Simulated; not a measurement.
# KY3Hg: one candidate of a structure search, part 2 of 2

Where does this trial cell of KY3Hg go when cell and atoms are let free?

DFT PBE, scalar-relativistic, plane waves, PAW. The steps go on from the part before.

### Step 4. Full relaxation

The end of the coarse run is made exact in the group found at a tolerance of 0.06 Å and reduced to its primitive cell.

File input.yaml:

```yaml
crystal:
  lattice:
    - [5.40544515, 0.0, 0.0]
    - [0.0, 5.40544515, 0.0]
    - [0.0, 0.0, 5.40544515]
  atoms:
    - { symbol: K, position: [0.5, 0.5, 0.5] }
    - { symbol: "Y", position: [0.0, 0.5, 0.5] }
    - { symbol: "Y", position: [0.5, 0.0, 0.5] }
    - { symbol: "Y", position: [0.5, 0.5, 0.0] }
    - { symbol: Hg, position: [0.0, 0.0, 0.0] }
basis:
  ecutwfc: 420
kpoints:
  mp_grid: { grid: [8, 8, 8] }
hamiltonian:
  xc: pbe
scf:
  occupations: { method: gaussian, width: 0.1 }
output:
  forces: true
  stress: true
  eigenvalues: true
  write_density: true
  write_potential: true
  elf: true
  volumetric_format: npy
relax:
  adjacent_minimum: "off"
  f_tol: 0.01
  max_steps: 80
  cell: { stress_tol: 0.05 }
```

Started as:

```console
$ dft run input.yaml --threads 1 --pin off --max-ram 2560MiB --backend cpu --events-out ev --progress --plain --runs-dir out
```

Standard output:

```text
Warning: RAYON_NUM_THREADS=1 ignored (pool sized by the plan → 1); use --threads N
Engine: dft, x86_64-unknown-linux-gnu
Pseudopotentials: kind: paw
Pseudopotential: K, paw, valence charge 9, recommended cutoff 420 eV (normal), K.paw
Pseudopotential: Y, paw, valence charge 11, recommended cutoff 420 eV (normal), Y.paw
Pseudopotential: Hg, paw, valence charge 20, recommended cutoff 420 eV (normal), Hg.paw
Functional definition: PBE
  parameter kappa = 0.804
  parameter beta = 0.06672455060314922
  exchange = pbe_x(kappa = kappa, mu = beta*pi^2/3)
  correlation = pbe_c(beta = beta)
Crystal: 5 atoms, lattice volume = 157.941 Å³
Basis set: ecut = 420 eV, 3071 PW (Γ), exchange–correlation on 80×80×80 points (8 copies of the dense FFT grid, shifted against one another)
Bands: 38, of which v1, the nominal top of the filled ones, is band 31 counted from 1 (30 counted from 0)
Symmetry: 48 space group operations
Space group: Pm-3m (ITA 221), of the structure as read, at distance tolerance 5.4e-5 Å
k-points: 35 of 512
Non-local potential: K, projectors of the file, l = 0: 3, l = 1: 2, l = 2: 2
Non-local potential: Y, projectors of the file, l = 0: 3, l = 1: 2, l = 2: 2, l = 3: 1
Non-local potential: Hg, projectors of the file, l = 0: 3, l = 1: 2, l = 2: 2, l = 3: 1
PAW form: soft (Blöchl's): semilocal exchange-correlation on the pseudo side does not see the compensation charge
PAW one-centre angular grid: K, 110 points (default); XC on 64 Gauss nodes
PAW one-centre angular grid: Y, 590 points (default); XC on 64 Gauss nodes
PAW one-centre angular grid: Hg, 590 points (default); XC on 64 Gauss nodes
Initial density: superposition of atomic densities (neutral atoms: chi_scale 0, normalization atom), corrected by the library's trained network
Initial wavefunctions: pseudopotential atomic-orbital guess
Functional: x = pbe(κ = 0.804, μ = 0.2195149727645171), c = pbe(β = 0.06672455060314922)
SCF iter   1: F=—  HF=-26891.410367 eV  |F-HF|=—  |Δ(HF+E_count)|=         —  Δρ=6.40e-3  dr2=1.04e-1  ethr=1.77e-3  ⟨swp⟩=6.6  Hψ=4959  notcnv=0
preconditioner: auto → Kerker (q_TF=auto, 2.335 Å⁻¹)  [metal: Δε(μ)=0.047 eV  Ē_g=4.951 eV  σ=0.100 eV  W_gap=0.26  n_scr=32 (ndim 8)  ℏωp=13.9 eV  f_vac=0.000  D(μ)=3.07/eV (n_scr^D=18)]
SCF iter   2: F=—  HF=-26891.392380 eV  |F-HF|=—  |Δ(HF+E_count)|=   1.80e-2  Δρ=3.90e-3  dr2=4.34e-2  ethr=1.67e-4  ⟨swp⟩=1.8  Hψ=1663  notcnv=0  defer=1
SCF iter   3: F=—  HF=-26891.382913 eV  |F-HF|=—  |Δ(HF+E_count)|=   9.47e-3  Δρ=7.11e-4  dr2=5.65e-4  ethr=6.99e-5  ⟨swp⟩=2.4  Hψ=2184  notcnv=0  defer=1
SCF iter   4: F=—  HF=-26891.383014 eV  |F-HF|=—  |Δ(HF+E_count)|=   1.01e-4  Δρ=2.06e-4  dr2=7.19e-5  ethr=9.12e-7  ⟨swp⟩=2.0  Hψ=1789  notcnv=0  defer=1
SCF iter   5: F=—  HF=-26891.382851 eV  |F-HF|=—  |Δ(HF+E_count)|=   1.62e-4  Δρ=5.30e-5  dr2=6.72e-6  ethr=1.16e-7  ⟨swp⟩=2.0  Hψ=1483  notcnv=0  defer=34
SCF iter   6: F=—  HF=-26891.382852 eV  |F-HF|=—  |Δ(HF+E_count)|=   1.07e-6  Δρ=1.70e-5  dr2=5.94e-7  ethr=1.08e-8  ⟨swp⟩=2.1  Hψ=1410  notcnv=0  defer=36
SCF iter   7: F=-26891.382853 eV  HF=-26891.382853 eV  |F-HF|=8.07e-9  |Δ(HF+E_count)|=   1.07e-7  Δρ=4.31e-6  dr2=4.17e-8  ethr=1.61e-10  ⟨swp⟩=14.1  Hψ=8390  notcnv=0
SCF 1 converged in 7 iterations: F = -26891.382853 eV  dr2 = 4.17e-8
relax step   1: F+E_penalty+E_count = -26891.38285252 eV  Δ(F+E_penalty+E_count) = +0.000e0 eV  max|allowed force component| = 1.340e-28 eV/Å  Δτ_max = 0.0000 Å  P = +0.298 GPa  Ω = 157.941 Å³  (7 SCF iters, dr2 threshold 1.00e-7 eV, accepted)
Crystal: 5 atoms, lattice volume = 159.099 Å³
Initial density: handed on by an earlier stage of this run
Initial wavefunctions: those handed on with the density
iter 1 solved again at ethr=3.59e-6 eV; its pass at ethr=3.10e-3 eV (dr2=2.23e-3 eV) is discarded
SCF iter   1: F=—  HF=-26891.385264 eV  |F-HF|=—  |Δ(HF+E_count)|=         —  Δρ=6.35e-4  dr2=2.79e-3  ethr=3.59e-6  ⟨swp⟩=2.5  Hψ=5918  notcnv=0
preconditioner: auto → Kerker (q_TF=auto, 2.332 Å⁻¹)  [metal: Δε(μ)=0.032 eV  Ē_g=4.887 eV  σ=0.100 eV  W_gap=0.18  n_scr=32 (ndim 8)  ℏωp=13.8 eV  f_vac=0.000  D(μ)=3.02/eV (n_scr^D=18)]
SCF iter   2: F=—  HF=-26891.384797 eV  |F-HF|=—  |Δ(HF+E_count)|=   4.67e-4  Δρ=3.31e-4  dr2=9.54e-4  ethr=3.59e-6  ⟨swp⟩=1.9  Hψ=1417  notcnv=0
SCF iter   3: F=—  HF=-26891.384565 eV  |F-HF|=—  |Δ(HF+E_count)|=   2.32e-4  Δρ=7.49e-5  dr2=2.88e-5  ethr=1.54e-6  ⟨swp⟩=2.0  Hψ=1644  notcnv=0
SCF iter   4: F=—  HF=-26891.384376 eV  |F-HF|=—  |Δ(HF+E_count)|=   1.89e-4  Δρ=2.43e-5  dr2=1.14e-6  ethr=4.64e-8  ⟨swp⟩=2.1  Hψ=1745  notcnv=0
SCF iter   5: F=-26891.384376 eV  HF=-26891.384377 eV  |F-HF|=3.82e-8  |Δ(HF+E_count)|=   7.02e-8  Δρ=7.13e-6  dr2=1.10e-7  ethr=3.57e-10  ⟨swp⟩=10.5  Hψ=8648  notcnv=0
SCF 2 converged in 5 iterations: F = -26891.384376 eV  dr2 = 1.10e-7
relax step   2: F+E_penalty+E_count = -26891.38437648 eV  Δ(F+E_penalty+E_count) = -1.524e-3 eV  max|allowed force component| = 5.604e-29 eV/Å  Δτ_max = 0.0000 Å  P = +0.148 GPa  Ω = 159.099 Å³  energy of the carried Pulay correction = -8.178e-5 eV  (5 SCF iters, dr2 threshold 2.21e-7 eV, accepted)
Crystal: 5 atoms, lattice volume = 160.258 Å³
Basis set: ecut = 420 eV, 3119 PW (Γ), exchange–correlation on 80×80×80 points (8 copies of the dense FFT grid, shifted against one another)
iter 1 solved again at ethr=3.57e-6 eV; its pass at ethr=3.10e-3 eV (dr2=2.21e-3 eV) is discarded
SCF iter   1: F=—  HF=-26891.385703 eV  |F-HF|=—  |Δ(HF+E_count)|=         —  Δρ=6.29e-4  dr2=2.76e-3  ethr=3.57e-6  ⟨swp⟩=2.5  Hψ=5929  notcnv=0
preconditioner: auto → Kerker (q_TF=auto, 2.329 Å⁻¹)  [metal: Δε(μ)=0.022 eV  Ē_g=4.873 eV  σ=0.100 eV  W_gap=0.12  n_scr=32 (ndim 8)  ℏωp=13.8 eV  f_vac=0.000  D(μ)=3.06/eV (n_scr^D=18)]
SCF iter   2: F=—  HF=-26891.385247 eV  |F-HF|=—  |Δ(HF+E_count)|=   4.56e-4  Δρ=3.28e-4  dr2=9.48e-4  ethr=3.57e-6  ⟨swp⟩=1.8  Hψ=1405  notcnv=0
SCF iter   3: F=—  HF=-26891.385017 eV  |F-HF|=—  |Δ(HF+E_count)|=   2.30e-4  Δρ=7.47e-5  dr2=2.82e-5  ethr=1.53e-6  ⟨swp⟩=2.0  Hψ=1646  notcnv=0
SCF iter   4: F=—  HF=-26891.384839 eV  |F-HF|=—  |Δ(HF+E_count)|=   1.78e-4  Δρ=2.43e-5  dr2=1.17e-6  ethr=4.55e-8  ⟨swp⟩=2.1  Hψ=1743  notcnv=0
SCF iter   5: F=—  HF=-26891.384839 eV  |F-HF|=—  |Δ(HF+E_count)|=   7.59e-8  Δρ=7.17e-6  dr2=1.10e-7  ethr=1.89e-9  ⟨swp⟩=2.1  Hψ=1787  notcnv=0
SCF iter   6: F=-26891.384839 eV  HF=-26891.384839 eV  |F-HF|=3.75e-9  |Δ(HF+E_count)|=   5.33e-9  Δρ=1.71e-6  dr2=6.31e-9  ethr=8.80e-11  ⟨swp⟩=9.1  Hψ=7916  notcnv=0
SCF 3 converged in 6 iterations: F = -26891.384839 eV  dr2 = 6.31e-9
relax step   3: F+E_penalty+E_count = -26891.38483910 eV  Δ(F+E_penalty+E_count) = -4.626e-4 eV  max|allowed force component| = 4.234e-30 eV/Å  Δτ_max = 0.0000 Å  P = +0.004 GPa  Ω = 160.258 Å³  energy of the carried Pulay correction = -1.630e-4 eV  (6 SCF iters, dr2 threshold 5.46e-8 eV, accepted)
Initial wavefunctions: pseudopotential atomic-orbital guess (no wavefunctions were taken with the density)
iter 1 solved again at ethr=1.82e-6 eV; its pass at ethr=3.10e-3 eV (dr2=1.13e-3 eV) is discarded
SCF iter   1: F=—  HF=-26891.385020 eV  |F-HF|=—  |Δ(HF+E_count)|=         —  Δρ=1.07e-4  dr2=4.80e-7  ethr=1.82e-6  ⟨swp⟩=3.0  Hψ=8395  notcnv=0
eigensolver tolerance schedule: the retry pair's looser diagonalisation over-reported the residual by 2349.81 of it (diagonalisation noise at an unbounded share of the residual, at the tolerance the schedule requests for it); recorded, not acted on — ethr = c·dr2/N_el stays at c = 1.0e-1
preconditioner: auto → Kerker (q_TF=auto, 2.329 Å⁻¹)  [metal: Δε(μ)=0.018 eV  Ē_g=4.841 eV  σ=0.100 eV  W_gap=0.10  n_scr=32 (ndim 8)  ℏωp=13.8 eV  f_vac=0.000  D(μ)=3.08/eV (n_scr^D=18)]
SCF iter   2: F=—  HF=-26891.384959 eV  |F-HF|=—  |Δ(HF+E_count)|=   6.14e-5  Δρ=5.41e-5  dr2=1.22e-7  ethr=7.75e-10  ⟨swp⟩=2.3  Hψ=2464  notcnv=0
SCF iter   3: F=—  HF=-26891.384999 eV  |F-HF|=—  |Δ(HF+E_count)|=   4.01e-5  Δρ=5.52e-6  dr2=1.70e-9  ethr=1.96e-10  ⟨swp⟩=2.5  Hψ=1943  notcnv=0
SCF iter   4: F=—  HF=-26891.384999 eV  |F-HF|=—  |Δ(HF+E_count)|=   4.10e-7  Δρ=3.65e-7  dr2=1.00e-10  ethr=2.75e-12  ⟨swp⟩=2.1  Hψ=1652  notcnv=0
SCF iter   5: F=-26891.384999 eV  HF=-26891.384999 eV  |F-HF|=7.28e-12  |Δ(HF+E_count)|=  5.17e-10  Δρ=1.30e-7  dr2=3.44e-11  ethr=1.00e-12  ⟨swp⟩=6.7  Hψ=5768  notcnv=0
SCF 4 converged in 5 iterations: F = -26891.384999 eV  dr2 = 3.44e-11
relax step   4: F+E_penalty+E_count = -26891.38499926 eV  Δ(F+E_penalty+E_count) = -1.602e-4 eV  max|allowed force component| = 1.409e-29 eV/Å  Δτ_max = 0.0000 Å  P = +0.003 GPa  Ω = 160.258 Å³  stress off target by 3.25e-3 GPa  SCF on the basis re-selected at this cell (its energy is not comparable with the rows above)  (5 SCF iters)
basis re-selected at this cell: Δ(F+E_penalty+E_count) = -1.602e-4 eV, ΔP = -0.000 GPa vs the last step (what re-selecting the basis moved, of the pressure what is left beyond the Pulay correction that the steps carried, after the strain that the cell walked since its last selection, with what the two solves' SCF thresholds leave and, on support functions, any second-order correction that the steps lacked; it is no measure of the basis error at this ecutwfc). This SCF's stress stands 3.25e-3 GPa from its target on what of the cell is left free (relax.cell.stress_tol is 5.00e-2 GPa) and its largest allowed force component is 1.41e-29 eV/Å (relax.f_tol is 1.00e-2 eV/Å): within both
SCF converged after 5 iterations
Free energy (F): -26891.384999 eV
Harris-Foulkes:  -26891.384999 eV  (|F-HF|=7.28e-12)
Internal energy: -26891.369584 eV  (E = F + TS)
E sigma→0 (E₀):  -26891.377292 eV
Entropy (-TS):   -0.015415 eV (-3.083 meV/atom)
Fermi energy:    8.985379 eV
--- Per-component energies (eV) ---
  E_band       = -969.407531
  E_kinetic    = 1775.902069
  E_local      = -5902.240144  (includes V_loc(G=0)·N_el)
  E_nonlocal   = 237.704960
  E_hartree    = 2286.571089
  E_xc         = -874.167745
  E_vxc        = -1022.776609  (∫ρ·V_xc dr)
  E_paw        = -19202.980729  (= ΣΔE_a)
  E_vpaw       = -631.140929  (= ΣTr[D̂ρ^β])
  E_aug_tail   = 0.000945  (compensation charges beyond the density's cutoff)
  E_ewald      = -5212.160029
  E_smearing   = -0.015415  (= −TS)
  E_closure    = 0.000000  (closes the sum)
  Σ components = -26891.384999   (vs F -26891.384999, Δ=0.00e0)
--- Forces (eV/Å), atoms counted from 1 ---
  atom   1  K      0.00000000     0.00000000     0.00000000
  atom   2  Y      0.00000000    -0.00000000     0.00000000
  atom   3  Y      0.00000000     0.00000000     0.00000000
  atom   4  Y      0.00000000    -0.00000000     0.00000000
  atom   5  Hg     0.00000000     0.00000000     0.00000000
  max |Σ_I F_I| component: 2.18e-29 eV/Å
--- Stress (GPa, compression-positive) ---
        0.003247       0.000000       0.000000
        0.000000       0.003247       0.000000
        0.000000       0.000000       0.003247
  P = ⅓ Tr σ = 0.0032 GPa (0.032 kbar)
--- Band table (eV; the first three rows and the last of 35) ---
  k-point 0: bands = ["-105.5213", "-53.9503", "-53.9503", "-53.9503", "-34.3689", "-34.3341", "-34.3341", "-23.0897", "-14.7038", "-14.7038", "-14.7038", "-14.2421", "-14.2421", "-14.2421", "-14.2404", "-14.2404", "-14.2404", "-6.5135", "-6.5135", "-6.5135", "2.6366", "2.6366", "2.6582", "2.6582", "2.6582", "3.7809", "7.7236", "7.7236", "7.7236", "8.2115", "8.6888", "8.6888", "9.9170", "9.9170", "10.1084", "10.1084", "10.1084", "11.3337"]
  k-point 1: bands = ["-105.5213", "-53.9503", "-53.9503", "-53.9503", "-34.3677", "-34.3352", "-34.3341", "-23.0945", "-14.7013", "-14.7013", "-14.6729", "-14.2440", "-14.2440", "-14.2438", "-14.2424", "-14.2410", "-14.2410", "-6.5766", "-6.5157", "-6.5157", "2.6395", "2.6437", "2.6592", "2.6605", "2.6605", "3.8653", "7.7367", "7.7867", "7.7867", "8.0314", "8.6262", "8.7806", "9.8894", "9.9192", "10.0187", "10.0187", "10.3070", "11.3860"]
  k-point 2: bands = ["-105.5213", "-53.9503", "-53.9503", "-53.9503", "-34.3643", "-34.3381", "-34.3341", "-23.1061", "-14.6951", "-14.6951", "-14.5948", "-14.2544", "-14.2500", "-14.2500", "-14.2433", "-14.2412", "-14.2412", "-6.7280", "-6.5211", "-6.5211", "2.6467", "2.6606", "2.6617", "2.6660", "2.6660", "4.1027", "7.3577", "7.7695", "7.9458", "7.9458", "8.8490", "9.0454", "9.8917", "9.8917", "9.9217", "9.9439", "10.7976", "11.2193"]
  k-point 34: bands = ["-105.5213", "-53.9503", "-53.9503", "-53.9503", "-34.3444", "-34.3444", "-34.3444", "-23.1876", "-14.4724", "-14.4648", "-14.4648", "-14.3432", "-14.3432", "-14.3432", "-14.1773", "-14.1773", "-14.1773", "-6.9765", "-6.9765", "-6.9765", "2.6340", "2.6340", "2.6340", "2.7106", "2.7106", "4.9813", "8.3261", "8.3261", "8.3261", "8.5844", "8.5844", "8.5844", "10.0994", "10.0994", "10.0994", "10.8048", "11.5674", "11.8205"]
--- Relaxed structure (3 steps of the walk, 3 accepted, 1 SCFs on fresh bases) ---
  F+E_penalty+E_count = -26891.38499926 eV   max|allowed force component| = 1.409e-29 eV/Å   (the final SCF, on the basis selected at the relaxed cell)
  cell:  # Å, volume = 160.2576 Å³
    - [5.431747038420764, 1.0592614694129797e-33, -2.8888949165808538e-34]
    - [1.0592614694129797e-33, 5.431747038420764, 0.0]
    - [2.246918268451775e-34, 0.0, 5.431747038420764]
  atoms:
    - { symbol: K, position: [0.5, 0.5, 0.5] }
    - { symbol: Y, position: [-4.453680249040686e-36, 0.5, 0.5] }
    - { symbol: Y, position: [0.5, -9.798096549426763e-36, 0.5] }
    - { symbol: Y, position: [0.5, 0.5, -7.71971243265386e-36] }
    - { symbol: Hg, position: [-4.4536802515466365e-36, 5.938240330550646e-37, -2.9691201665715124e-37] }
```

Run time: 24 s. Hardware: 1 thread of Intel Xeon 6975P-C (Granite Rapids), shared host; peak memory 0.59 GiB.

Relaxation path:

```csv
step,energy from step 1 (eV/cell),largest force component (eV/Å),pressure (GPa),volume (Å³)
1,0.0000,0.0000,0.30,157.94
2,-0.0015,0.0000,0.15,159.10
3,-0.0020,0.0000,0.00,160.26
4,-0.0021,0.0000,0.00,160.26
```

Step 1 is the start. Step 4 repeats the geometry before it on a plane-wave basis chosen anew for that cell, so its energy need not be comparable with the rows above.

|  | before | after | change |
| --- | --- | --- | --- |
| a (Å) | 5.405 | 5.432 | +0.5 % |
| b (Å) | 5.405 | 5.432 | +0.5 % |
| c (Å) | 5.405 | 5.432 | +0.5 % |
| volume (Å³/atom) | 31.59 | 32.05 | +1.5 % |
| shortest distance (Å) | 2.703 | 2.716 | +0.5 % |
| space group (0.01 Å) | Pm-3m | Pm-3m | same |

Forces and stress were held to the start's 48 operations: a distortion of lower symmetry was not tested.

Density in a lattice plane of the grid's cell (edges 5.43 and 5.43 Å, at 0.500 of the third edge), which holds K and Y.

Ten even steps from ' ' (0.04 e/Å³) to '@' (4.20 e/Å³):
```
                ..==##%%%%%%##==..              
                ..::==******==::..              
                  ....::::::....                
                                                
                                                
                                                
::::....            ..::::::..            ....::
****==::..        ::==++**++==::        ..::==**
%%%%##==..      ..--**@@@@@@**--..      ..==##%%
##%%##==..      ..==%%@@@@@@%%==..      ..==##%%
%%%%##==..      ..--**@@@@@@**--..      ..==##%%
****==::..        ::==++**++==::        ..::==**
::::....            ..::::::..            ....::
                                                
                                                
                                                
                  ....::::::....                
                ..::==******==::..              
                ..==##%%%%%%##==..              
                ..==##%%##%%##==..              
```
Columns run along the first of these edges and rows up along the second, over one cell in 24 and 20 even steps from the bottom left corner. Atoms in the plane (fractional): K at (0.50, 0.50), Y at (1.00, 0.50), Y at (0.50, 1.00).

ELF in the same plane.

Ten even steps from ' ' (0.03) to '@' (0.85):
```
::::::::..    ::**@@@@%%##%%@@@@**::    ..::::::
::::::::::..  ..++%%@@@@@@@@@@%%++..  ..::::::::
....::------::..::++##########++::..::------::..
    ..::======::......::::::......::======::..  
      ..--====--..              ..--====--..    
----::::::::--::....::::::::::....::--::::::::--
%%%%##++::......::==##%%%%%%##==::......::++##%%
@@@@@@%%==..  ..==%%@@@@@@@@@@%%==..  ..==%%@@@@
##%%@@@@++..  ..**@@@@@@%%@@@@@@**..  ..++@@@@%%
--**@@@@**..  ..##@@@@##**##@@@@##..  ..**@@@@**
##%%@@@@++..  ..**@@@@@@%%@@@@@@**..  ..++@@@@%%
@@@@@@%%==..  ..==%%@@@@@@@@@@%%==..  ..==%%@@@@
%%%%##++::......::==##%%%%%%##==::......::++##%%
----::::::::--::....::::::::::....::--::::::::--
      ..--====--..              ..--====--..    
    ..::======::......::::::......::======::..  
....::------::..::++##########++::..::------::..
::::::::::..  ..++%%@@@@@@@@@@%%++..  ..::::::::
::::::::..    ::**@@@@%%##%%@@@@**::    ..::::::
::::::..      ::##@@@@**--**@@@@##::      ..::::
```
Columns run along the first of these edges and rows up along the second, over one cell in 24 and 20 even steps from the bottom left corner. Atoms in the plane (fractional): K at (0.50, 0.50), Y at (1.00, 0.50), Y at (0.50, 1.00).

Both are smooth fields of the valence electrons: close to the nuclei they are not physical.

The highest ELF values outside the cores: 0.64 between the atoms, 2.1 Å from Y.

### Step 5. Summary of results

What follows sums up all 2 parts. Changes of volume or cell count from the first structure of part 1.

| quantity | value |
| --- | --- |
| symmetry at the end (tolerance 0.05 Å) | space group Pm-3m (No. 221) |
| conventional cell | a = 5.432 Å, b = 5.432 Å, c = 5.432 Å, α = 90.00°, β = 90.00°, γ = 90.00° |
| volume | 32.05 Å³/atom |
| energy over the elements | +1.17 eV/atom |
| gap on the mesh | none (metal) |

The space group Pm-3m (No. 221) is kept, and the volume per atom grows by 1.5 % from the first guess. With a positive formation energy it can't be a ground state. No finished test with a distortion of lower symmetry is shown, so the end may be a saddle point. The runs treat Hg without spin-orbit coupling.
